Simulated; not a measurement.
# InB: one candidate structure, part 2 of 2

Aim: relax InB from this start, litharge type (P4/nmm, No. 129), and see where it ends.

DFT r2SCAN, scalar-relativistic, plane waves, PAW. Earlier steps stand in the parts before.

## Step 4: The relaxation

File input.yaml:

```yaml
crystal:
  lattice:
    - [2.8843303006, 0.0, 0.0]
    - [0.0, 2.8843303006, 0.0]
    - [0.0, 0.0, 7.8331286045]
  atoms:
    - { symbol: In, position: [0.0, 0.5, 0.2823218902] }
    - { symbol: In, position: [0.5, 0.0, 0.7176781098] }
    - { symbol: B, position: [0.0, 0.0, 0.0] }
    - { symbol: B, position: [0.5, 0.5, 0.0] }
basis:
  ecutwfc: 500
kpoints:
  mp_grid: { grid: [14, 14, 6] }
hamiltonian:
  xc: r2scan
scf:
  occupations: { method: gaussian, width: 0.1 }
output:
  forces: true
  stress: true
  eigenvalues: true
relax:
  adjacent_minimum: "off"
  f_tol: 0.01
  max_steps: 80
  cell: { stress_tol: 0.05 }
```

Output:

```text
Warning: RAYON_NUM_THREADS=1 ignored (pool sized by the plan → 1); use --threads N
Engine: dft, x86_64-unknown-linux-gnu
Pseudopotentials: kind: paw
Pseudopotential: In, paw, valence charge 13, recommended cutoff 500 eV (meta_gga), In.paw
Pseudopotential: B, paw, valence charge 3, recommended cutoff 500 eV (meta_gga), B.paw
Functional definition: r2SCAN
  parameter k0 = 0.174
  parameter k1 = 0.065
  parameter a1 = 4.9479
  exchange = r2scan_x(k0 = k0, k1 = k1, a1 = a1)
  correlation = r2scan_c
Crystal: 4 atoms, lattice volume = 65.167 Å³
Basis set: ecut = 500 eV, 1669 PW (Γ), exchange–correlation on 96×96×240 points (64 copies of the dense FFT grid, shifted against one another)
Bands: 20, of which v1, the nominal top of the filled ones, is band 16 counted from 1 (15 counted from 0)
Symmetry: 16 space group operations
Space group: P4/nmm (ITA 129), of the structure as read, at distance tolerance 4.0e-5 Å
k-points: 144 of 1176
Non-local potential: In, projectors of the file, l = 0: 2, l = 1: 2, l = 2: 2, l = 3: 2
Non-local potential: B, projectors of the file, l = 0: 2, l = 1: 2, l = 2: 1
PAW form: soft (Blöchl's): semilocal exchange-correlation on the pseudo side does not see the compensation charge
PAW frozen core: In, regenerated for the run's functional (the file was generated under x = pbe(κ = 0.804, μ = 0.2195149727645171), c = pbe(β = 0.06672455060314922))
PAW frozen core: B, regenerated for the run's functional (the file was generated under x = pbe(κ = 0.804, μ = 0.2195149727645171), c = pbe(β = 0.06672455060314922))
PAW one-centre angular grid: In, 590 points (default); XC on 289 of its mesh's 2783 points in the sphere
PAW one-centre angular grid: B, 302 points (default); XC on 160 Gauss nodes
Initial density: superposition of atomic densities (neutral atoms: chi_scale 0, normalization atom), corrected by the library's trained network
Initial wavefunctions: pseudopotential atomic-orbital guess
Functional: x = r2scan, c = r2scan; τ floored in thin density (d = 2e-4 eV/Å³)
SCF iter   1: F=—  HF=-11533.084811 eV  |F-HF|=—  |Δ(HF+E_count)|=         —  Δρ=8.53e-3  dr2=1.01e-1  dr2_τ=8.65e-2  ethr=1.77e-3  ⟨swp⟩=5.9  Hψ=14629  notcnv=0
preconditioner: auto → Kerker (q_TF=auto, 2.423 Å⁻¹)  [metal: Δε(μ)=0.016 eV  Ē_g=14.552 eV  σ=0.100 eV  W_gap=0.09  n_scr=18 (ndim 8)  ℏωp=26.0 eV  f_vac=0.000  D(μ)=1.81/eV (n_scr^D=8)]
SCF iter   2: F=—  HF=-11533.137456 eV  |F-HF|=—  |Δ(HF+E_count)|=   5.26e-2  Δρ=4.05e-3  dr2=1.20e-2  dr2_τ=3.02e-4  ethr=3.17e-4  ⟨swp⟩=2.6  Hψ=5375  notcnv=0  defer=13
SCF iter   3: F=—  HF=-11533.140331 eV  |F-HF|=—  |Δ(HF+E_count)|=   2.88e-3  Δρ=1.29e-3  dr2=9.12e-4  dr2_τ=1.20e-5  ethr=3.74e-5  ⟨swp⟩=2.3  Hψ=3921  notcnv=0  defer=13
SCF iter   4: F=—  HF=-11533.140903 eV  |F-HF|=—  |Δ(HF+E_count)|=   5.71e-4  Δρ=2.82e-4  dr2=8.56e-5  dr2_τ=1.06e-6  ethr=2.85e-6  ⟨swp⟩=2.0  Hψ=3728  notcnv=0  defer=13
SCF iter   5: F=—  HF=-11533.140938 eV  |F-HF|=—  |Δ(HF+E_count)|=   3.58e-5  Δρ=7.32e-5  dr2=5.83e-6  dr2_τ=8.82e-8  ethr=2.68e-7  ⟨swp⟩=2.0  Hψ=3709  notcnv=0  defer=13
SCF iter   6: F=—  HF=-11533.140942 eV  |F-HF|=—  |Δ(HF+E_count)|=   3.09e-6  Δρ=2.48e-5  dr2=7.86e-7  dr2_τ=9.85e-9  ethr=1.82e-8  ⟨swp⟩=2.0  Hψ=5102  notcnv=0  defer=13
SCF iter   7: F=—  HF=-11533.140942 eV  |F-HF|=—  |Δ(HF+E_count)|=   2.20e-7  Δρ=8.71e-6  dr2=1.38e-7  dr2_τ=1.15e-9  ethr=2.46e-9  ⟨swp⟩=2.5  Hψ=5068  notcnv=0  defer=13
SCF iter   8: F=-11533.140942 eV  HF=-11533.140942 eV  |F-HF|=1.08e-8  |Δ(HF+E_count)|=   3.04e-8  Δρ=2.56e-6  dr2=1.88e-8  dr2_τ=1.83e-10  ethr=3.13e-10  ⟨swp⟩=5.1  Hψ=10546  notcnv=0
SCF 1 converged in 8 iterations: F = -11533.140942 eV  dr2 = 1.88e-8
relax step   1: F+E_penalty+E_count = -11533.14094182 eV  Δ(F+E_penalty+E_count) = +0.000e0 eV  max|allowed force component| = 1.175e-1 eV/Å  Δτ_max = 0.0000 Å  P = -0.176 GPa  Ω = 65.167 Å³  (8 SCF iters, dr2 threshold 1.00e-7 eV, accepted)
Crystal: 4 atoms, lattice volume = 66.605 Å³
Basis set: ecut = 500 eV, 1709 PW (Γ), exchange–correlation on 96×96×240 points (64 copies of the dense FFT grid, shifted against one another)
Initial density: handed on by an earlier stage of this run
Initial wavefunctions: those handed on with the density
iter 1 solved again at ethr=3.24e-4 eV; its pass at ethr=3.10e-3 eV (dr2=1.04e-1 eV) is discarded
SCF iter   1: F=—  HF=-11532.835035 eV  |F-HF|=—  |Δ(HF+E_count)|=         —  Δρ=6.15e-3  dr2=1.04e-1  dr2_τ=3.29e-1  ethr=3.24e-4  ⟨swp⟩=1.0  Hψ=17901  notcnv=0
preconditioner: auto → Kerker (q_TF=auto, 2.415 Å⁻¹)  [metal: Δε(μ)=0.071 eV  Ē_g=14.485 eV  σ=0.100 eV  W_gap=0.37  n_scr=18 (ndim 8)  ℏωp=25.7 eV  f_vac=0.000  D(μ)=0.77/eV (n_scr^D=2)]
SCF iter   2: F=—  HF=-11533.143590 eV  |F-HF|=—  |Δ(HF+E_count)|=   3.09e-1  Δρ=2.75e-3  dr2=4.97e-3  dr2_τ=5.13e-4  ethr=3.24e-4  ⟨swp⟩=2.6  Hψ=5856  notcnv=0
SCF iter   3: F=—  HF=-11533.145488 eV  |F-HF|=—  |Δ(HF+E_count)|=   1.90e-3  Δρ=1.95e-3  dr2=2.27e-3  dr2_τ=2.96e-5  ethr=1.55e-5  ⟨swp⟩=1.2  Hψ=3492  notcnv=0  defer=1
SCF iter   4: F=—  HF=-11533.146353 eV  |F-HF|=—  |Δ(HF+E_count)|=   8.65e-4  Δρ=2.75e-4  dr2=2.08e-4  dr2_τ=1.63e-6  ethr=7.08e-6  ⟨swp⟩=2.6  Hψ=4384  notcnv=0  defer=1
SCF iter   5: F=—  HF=-11533.146392 eV  |F-HF|=—  |Δ(HF+E_count)|=   3.93e-5  Δρ=1.46e-4  dr2=1.06e-4  dr2_τ=8.22e-7  ethr=6.49e-7  ⟨swp⟩=1.7  Hψ=3705  notcnv=0  defer=1
SCF iter   6: F=—  HF=-11533.146387 eV  |F-HF|=—  |Δ(HF+E_count)|=   5.45e-6  Δρ=1.05e-4  dr2=5.22e-5  dr2_τ=1.35e-7  ethr=3.31e-7  ⟨swp⟩=1.0  Hψ=2878  notcnv=0  defer=1
SCF iter   7: F=—  HF=-11533.146381 eV  |F-HF|=—  |Δ(HF+E_count)|=   5.46e-6  Δρ=5.28e-5  dr2=1.35e-5  dr2_τ=5.56e-8  ethr=1.63e-7  ⟨swp⟩=1.3  Hψ=2928  notcnv=0  defer=1
SCF iter   8: F=—  HF=-11533.146380 eV  |F-HF|=—  |Δ(HF+E_count)|=   1.65e-6  Δρ=1.88e-5  dr2=1.79e-6  dr2_τ=6.67e-9  ethr=4.21e-8  ⟨swp⟩=1.7  Hψ=3052  notcnv=0  defer=1
SCF iter   9: F=-11533.146379 eV  HF=-11533.146379 eV  |F-HF|=8.25e-9  |Δ(HF+E_count)|=   2.39e-7  Δρ=2.12e-6  dr2=1.36e-8  dr2_τ=6.21e-11  ethr=1.25e-9  ⟨swp⟩=6.0  Hψ=13317  notcnv=0
SCF 2 converged in 9 iterations: F = -11533.146379 eV  dr2 = 1.36e-8
relax step   2: F+E_penalty+E_count = -11533.14637944 eV  Δ(F+E_penalty+E_count) = -5.438e-3 eV  max|allowed force component| = 3.906e-2 eV/Å  Δτ_max = 0.0825 Å  P = +0.233 GPa  Ω = 66.605 Å³  energy of the carried Pulay correction = -2.015e-4 eV  (9 SCF iters, dr2 threshold 4.00e-7 eV, accepted)
Crystal: 4 atoms, lattice volume = 66.378 Å³
Basis set: ecut = 500 eV, 1701 PW (Γ), exchange–correlation on 96×96×240 points (64 copies of the dense FFT grid, shifted against one another)
iter 1 solved again at ethr=9.61e-6 eV; its pass at ethr=3.10e-3 eV (dr2=3.08e-3 eV) is discarded
SCF iter   1: F=—  HF=-11533.126652 eV  |F-HF|=—  |Δ(HF+E_count)|=         —  Δρ=1.25e-3  dr2=3.15e-3  dr2_τ=1.78e-2  ethr=9.61e-6  ⟨swp⟩=2.1  Hψ=16749  notcnv=0
preconditioner: auto → Kerker (q_TF=auto, 2.416 Å⁻¹)  [metal: Δε(μ)=0.039 eV  Ē_g=14.435 eV  σ=0.100 eV  W_gap=0.21  n_scr=18 (ndim 8)  ℏωp=25.8 eV  f_vac=0.000  D(μ)=1.29/eV (n_scr^D=4)]
SCF iter   2: F=—  HF=-11533.146954 eV  |F-HF|=—  |Δ(HF+E_count)|=   2.03e-2  Δρ=6.26e-4  dr2=1.49e-4  dr2_τ=1.81e-5  ethr=9.61e-6  ⟨swp⟩=2.0  Hψ=5425  notcnv=0
SCF iter   3: F=—  HF=-11533.147032 eV  |F-HF|=—  |Δ(HF+E_count)|=   7.78e-5  Δρ=4.14e-4  dr2=7.15e-5  dr2_τ=1.72e-6  ethr=4.67e-7  ⟨swp⟩=1.8  Hψ=3193  notcnv=0
SCF iter   4: F=—  HF=-11533.147069 eV  |F-HF|=—  |Δ(HF+E_count)|=   3.75e-5  Δρ=5.36e-5  dr2=4.53e-6  dr2_τ=5.16e-8  ethr=2.24e-7  ⟨swp⟩=2.0  Hψ=3741  notcnv=0
SCF iter   5: F=—  HF=-11533.147071 eV  |F-HF|=—  |Δ(HF+E_count)|=   1.32e-6  Δρ=2.38e-5  dr2=1.98e-6  dr2_τ=4.39e-8  ethr=1.42e-8  ⟨swp⟩=2.6  Hψ=5113  notcnv=0
SCF iter   6: F=—  HF=-11533.147070 eV  |F-HF|=—  |Δ(HF+E_count)|=   5.61e-8  Δρ=1.62e-5  dr2=8.71e-7  dr2_τ=3.32e-9  ethr=6.18e-9  ⟨swp⟩=1.2  Hψ=2920  notcnv=0
SCF iter   7: F=-11533.147070 eV  HF=-11533.147070 eV  |F-HF|=8.01e-8  |Δ(HF+E_count)|=   1.02e-7  Δρ=5.52e-6  dr2=1.10e-7  dr2_τ=1.19e-9  ethr=6.11e-10  ⟨swp⟩=3.6  Hψ=11390  notcnv=0
SCF 3 converged in 7 iterations: F = -11533.147070 eV  dr2 = 1.10e-7
relax step   3: F+E_penalty+E_count = -11533.14707026 eV  Δ(F+E_penalty+E_count) = -6.908e-4 eV  max|allowed force component| = 9.331e-3 eV/Å  Δτ_max = 0.0192 Å  P = -0.041 GPa  Ω = 66.378 Å³  energy of the carried Pulay correction = -1.700e-4 eV  (7 SCF iters, dr2 threshold 1.96e-7 eV, accepted)
Crystal: 4 atoms, lattice volume = 66.331 Å³
iter 1 solved again at ethr=1.42e-7 eV; its pass at ethr=3.10e-3 eV (dr2=4.53e-5 eV) is discarded
SCF iter   1: F=—  HF=-11533.147080 eV  |F-HF|=—  |Δ(HF+E_count)|=         —  Δρ=1.16e-4  dr2=5.02e-5  dr2_τ=1.61e-5  ethr=1.42e-7  ⟨swp⟩=2.1  Hψ=16565  notcnv=0
preconditioner: auto → Kerker (q_TF=auto, 2.416 Å⁻¹)  [metal: Δε(μ)=0.024 eV  Ē_g=14.438 eV  σ=0.100 eV  W_gap=0.13  n_scr=18 (ndim 8)  ℏωp=25.8 eV  f_vac=0.000  D(μ)=1.20/eV (n_scr^D=4)]
SCF iter   2: F=—  HF=-11533.147117 eV  |F-HF|=—  |Δ(HF+E_count)|=   3.78e-5  Δρ=7.47e-5  dr2=2.30e-5  dr2_τ=3.15e-8  ethr=1.42e-7  ⟨swp⟩=2.1  Hψ=3558  notcnv=0
SCF iter   3: F=—  HF=-11533.147115 eV  |F-HF|=—  |Δ(HF+E_count)|=   2.53e-6  Δρ=3.50e-5  dr2=2.45e-6  dr2_τ=6.69e-8  ethr=7.20e-8  ⟨swp⟩=1.9  Hψ=3183  notcnv=0
SCF iter   4: F=—  HF=-11533.147115 eV  |F-HF|=—  |Δ(HF+E_count)|=   5.04e-8  Δρ=1.55e-5  dr2=2.84e-7  dr2_τ=1.80e-9  ethr=7.64e-9  ⟨swp⟩=1.9  Hψ=3340  notcnv=0
SCF iter   5: F=—  HF=-11533.147115 eV  |F-HF|=—  |Δ(HF+E_count)|=   1.97e-8  Δρ=6.23e-6  dr2=9.70e-8  dr2_τ=9.74e-10  ethr=1.59e-10  ⟨swp⟩=5.7  Hψ=12788  notcnv=0
SCF iter   6: F=-11533.147115 eV  HF=-11533.147115 eV  |F-HF|=1.11e-8  |Δ(HF+E_count)|=   5.31e-9  Δρ=2.13e-6  dr2=1.67e-8  dr2_τ=7.69e-11  ethr=1.59e-10  ⟨swp⟩=4.0  Hψ=8572  notcnv=0
SCF 4 converged in 6 iterations: F = -11533.147115 eV  dr2 = 1.67e-8
relax step   4: F+E_penalty+E_count = -11533.14711486 eV  Δ(F+E_penalty+E_count) = -4.460e-5 eV  max|allowed force component| = 2.321e-3 eV/Å  Δτ_max = 0.0001 Å  P = -0.012 GPa  Ω = 66.331 Å³  energy of the carried Pulay correction = -1.634e-4 eV  (6 SCF iters, dr2 threshold 5.10e-8 eV, accepted)
Initial wavefunctions: pseudopotential atomic-orbital guess (no wavefunctions were taken with the density)
iter 1 solved again at ethr=1.12e-7 eV; its pass at ethr=3.10e-3 eV (dr2=3.58e-5 eV) is discarded
SCF iter   1: F=—  HF=-11533.147318 eV  |F-HF|=—  |Δ(HF+E_count)|=         —  Δρ=2.25e-5  dr2=5.24e-8  dr2_τ=2.50e-7  ethr=1.12e-7  ⟨swp⟩=3.1  Hψ=23066  notcnv=0
preconditioner: auto → Kerker (q_TF=auto, 2.416 Å⁻¹)  [metal: Δε(μ)=0.027 eV  Ē_g=14.439 eV  σ=0.100 eV  W_gap=0.15  n_scr=18 (ndim 8)  ℏωp=25.8 eV  f_vac=0.000  D(μ)=1.20/eV (n_scr^D=4)]
SCF iter   2: F=—  HF=-11533.147318 eV  |F-HF|=—  |Δ(HF+E_count)|=   1.35e-8  Δρ=1.17e-5  dr2=1.88e-8  dr2_τ=6.30e-9  ethr=1.64e-10  ⟨swp⟩=2.3  Hψ=5290  notcnv=0
SCF iter   3: F=—  HF=-11533.147318 eV  |F-HF|=—  |Δ(HF+E_count)|=   1.20e-7  Δρ=1.81e-6  dr2=2.42e-9  dr2_τ=1.64e-10  ethr=5.87e-11  ⟨swp⟩=2.7  Hψ=5156  notcnv=0
SCF iter   4: F=—  HF=-11533.147318 eV  |F-HF|=—  |Δ(HF+E_count)|=   1.88e-9  Δρ=4.81e-7  dr2=3.22e-10  dr2_τ=1.06e-11  ethr=7.58e-12  ⟨swp⟩=2.0  Hψ=3745  notcnv=0
SCF iter   5: F=—  HF=-11533.147318 eV  |F-HF|=—  |Δ(HF+E_count)|=  1.46e-10  Δρ=1.48e-7  dr2=6.69e-11  dr2_τ=1.52e-12  ethr=1.01e-12  ⟨swp⟩=2.5  Hψ=4306  notcnv=0
SCF iter   6: F=-11533.147318 eV  HF=-11533.147318 eV  |F-HF|=1.27e-11  |Δ(HF+E_count)|=  3.64e-12  Δρ=4.52e-8  dr2=7.01e-12  dr2_τ=9.09e-14  ethr=1.00e-12  ⟨swp⟩=5.0  Hψ=11550  notcnv=0
SCF 5 converged in 6 iterations: F = -11533.147318 eV  dr2 = 7.01e-12
relax step   5: F+E_penalty+E_count = -11533.14731824 eV  Δ(F+E_penalty+E_count) = -2.034e-4 eV  max|allowed force component| = 2.415e-3 eV/Å  Δτ_max = 0.0000 Å  P = -0.008 GPa  Ω = 66.331 Å³  stress off target by 2.76e-2 GPa  SCF on the basis re-selected at this cell (its energy is not comparable with the rows above)  (6 SCF iters)
basis re-selected at this cell: Δ(F+E_penalty+E_count) = -2.034e-4 eV, ΔP = +0.004 GPa vs the last step (what re-selecting the basis moved, of the pressure what is left beyond the Pulay correction that the steps carried, after the strain that the cell walked since its last selection, with what the two solves' SCF thresholds leave and, on support functions, any second-order correction that the steps lacked; it is no measure of the basis error at this ecutwfc). This SCF's stress stands 2.76e-2 GPa from its target on what of the cell is left free (relax.cell.stress_tol is 5.00e-2 GPa) and its largest allowed force component is 2.41e-3 eV/Å (relax.f_tol is 1.00e-2 eV/Å): within both
SCF converged after 6 iterations
Free energy (F): -11533.147318 eV
Harris-Foulkes:  -11533.147318 eV  (|F-HF|=1.27e-11)
Internal energy: -11533.141299 eV  (E = F + TS)
E sigma→0 (E₀):  -11533.144309 eV
Entropy (-TS):   -0.006019 eV (-1.505 meV/atom)
Fermi energy:    10.058011 eV
--- Per-component energies (eV) ---
  E_band       = -40.785080
  E_kinetic    = 572.414217
  E_local      = -2352.083433  (includes V_loc(G=0)·N_el)
  E_nonlocal   = 758.049434
  E_hartree    = 940.756960
  E_xc         = -462.912076
  E_vxc        = -293.654593  (∫ρ·V_xc dr)
  E_paw        = -8525.376116  (= ΣΔE_a)
  E_vpaw       = -625.925699  (= ΣTr[D̂ρ^β])
  E_aug_tail   = 0.000013  (compensation charges beyond the density's cutoff)
  E_vtau       = 18.901007  (kinetic-family band-sum trace: ∫τ·v_τ [+ j·A + Jᵃ·Aᵃ] dr)
  E_ewald      = -2465.884505
  E_core_change = 1.894208  (= ΣΔE_core)
  E_smearing   = -0.006019  (= −TS)
  E_closure    = -0.000000  (closes the sum)
  Σ components = -11533.147318   (vs F -11533.147318, Δ=0.00e0)
--- Forces (eV/Å), atoms counted from 1 ---
  atom   1  In    -0.00000000     0.00000000    -0.00241453
  atom   2  In     0.00000000     0.00000000     0.00241453
  atom   3  B     -0.00000000     0.00000000     0.00000000
  atom   4  B     -0.00000000     0.00000000     0.00000000
  max |Σ_I F_I| component: 8.67e-19 eV/Å
--- Stress (GPa, compression-positive) ---
        0.001870       0.000000       0.000000
        0.000000       0.001870       0.000000
        0.000000       0.000000      -0.027579
  P = ⅓ Tr σ = -0.0079 GPa (-0.079 kbar)
--- Band table (eV; the first three rows and the last of 144) ---
  k-point 0: bands = ["-5.8265", "-5.8219", "-5.4765", "-5.3979", "-4.8725", "-4.8725", "-4.8486", "-4.8486", "-4.7028", "-4.7015", "-3.3761", "0.5945", "2.5687", "7.7704", "9.7074", "9.7074", "11.0524", "15.0369", "16.2890", "19.1751"]
  k-point 1: bands = ["-5.8266", "-5.8218", "-5.4747", "-5.3988", "-4.8709", "-4.8709", "-4.8502", "-4.8502", "-4.7027", "-4.7016", "-3.3717", "0.4686", "2.8651", "7.1854", "9.7082", "9.7082", "11.7799", "15.0369", "16.2891", "18.6934"]
  k-point 2: bands = ["-5.8268", "-5.8216", "-5.4708", "-5.4008", "-4.8666", "-4.8666", "-4.8545", "-4.8545", "-4.7026", "-4.7017", "-3.3628", "0.2687", "3.5412", "6.1437", "9.7098", "9.7098", "13.2781", "15.0369", "16.2891", "16.9618"]
  k-point 143: bands = ["-5.5104", "-5.5104", "-5.2608", "-5.2608", "-5.2513", "-5.2513", "-4.8484", "-4.8484", "-4.3864", "-4.3864", "4.2324", "4.2324", "5.5071", "5.5071", "8.6710", "8.6710", "12.0052", "12.0052", "12.6341", "12.6341"]
--- Relaxed structure (4 steps of the walk, 4 accepted, 1 SCFs on fresh bases) ---
  F+E_penalty+E_count = -11533.14731824 eV   max|allowed force component| = 2.415e-3 eV/Å   (the final SCF, on the basis selected at the relaxed cell)
  cell:  # Å, volume = 66.3309 Å³
    - [2.8885347292630095, -1.7255216410615098e-35, 0.0]
    - [-1.7255216410615098e-35, 2.8885347292630095, 0.0]
    - [0.0, 0.0, 7.949887599424657]
  atoms:
    - { symbol: In, position: [-2.882158138159809e-35, 0.5, 0.2742466685564393] }
    - { symbol: In, position: [0.5, -1.1737295585266194e-36, 0.7257533314435606] }
    - { symbol: B, position: [1.8649258541034055e-35, 9.12900767742926e-37, 1.2293491155505997e-35] }
    - { symbol: B, position: [0.5, 0.5, -3.6880473466517994e-35] }
```

Run time: 1.8 min. Hardware: 1 thread of an x86-64 CPU, shared host; peak memory 0.7 GiB.

The steps of the relaxation:

| step | E - E(step 1) (eV/cell) | largest force component (eV/Å) | pressure (GPa) | volume (Å³) |
| --- | --- | --- | --- | --- |
| 1 | 0.0000 | 0.1175 | -0.18 | 65.17 |
| 2 | -0.0054 | 0.0391 | 0.23 | 66.61 |
| 3 | -0.0061 | 0.0093 | -0.04 | 66.38 |
| 4 | -0.0062 | 0.0023 | -0.01 | 66.33 |
| 5 | -0.0064 | 0.0024 | -0.01 | 66.33 |

Step 1 is the start. Step 5 repeats the geometry before it on a plane-wave basis chosen anew for that cell, so its energy need not be comparable with the rows above.

|  | before | after | change |
| --- | --- | --- | --- |
| a (Å) | 2.884 | 2.889 | +0.1 % |
| b (Å) | 2.884 | 2.889 | +0.1 % |
| c (Å) | 7.833 | 7.950 | +1.5 % |
| volume (Å³/atom) | 16.29 | 16.58 | +1.8 % |
| shortest distance (Å) | 2.040 | 2.043 | +0.1 % |
| space group (0.01 Å) | P4/nmm | P4/nmm | same |

Forces and stress were held to the start's 16 operations: a distortion of lower symmetry was not tested.

## Step 5: Results

What follows sums up all 2 parts. Changes of volume or cell count from the first structure of part 1.

Formation energies count from the elements, computed with the same settings in runs not shown here.

```
                          quantity                                                                      value
                              cell  a = 2.889 Å, b = 2.889 Å, c = 7.950 Å, α = 90.00°, β = 90.00°, γ = 90.00°
                       space group                                                           P4/nmm (No. 129)
                            volume                                                              16.58 Å³/atom
                   gap on the mesh                                                               none (metal)
formation energy from the elements                                                             +0.900 eV/atom
```

**Reading.** The space group stayed P4/nmm, and from the first guess the volume went from 15.99 to 16.58 Å³/atom. The formation energy of +0.90 eV/atom is positive, so the elements lie lower than this structure; another structure of the compound can lie lower.
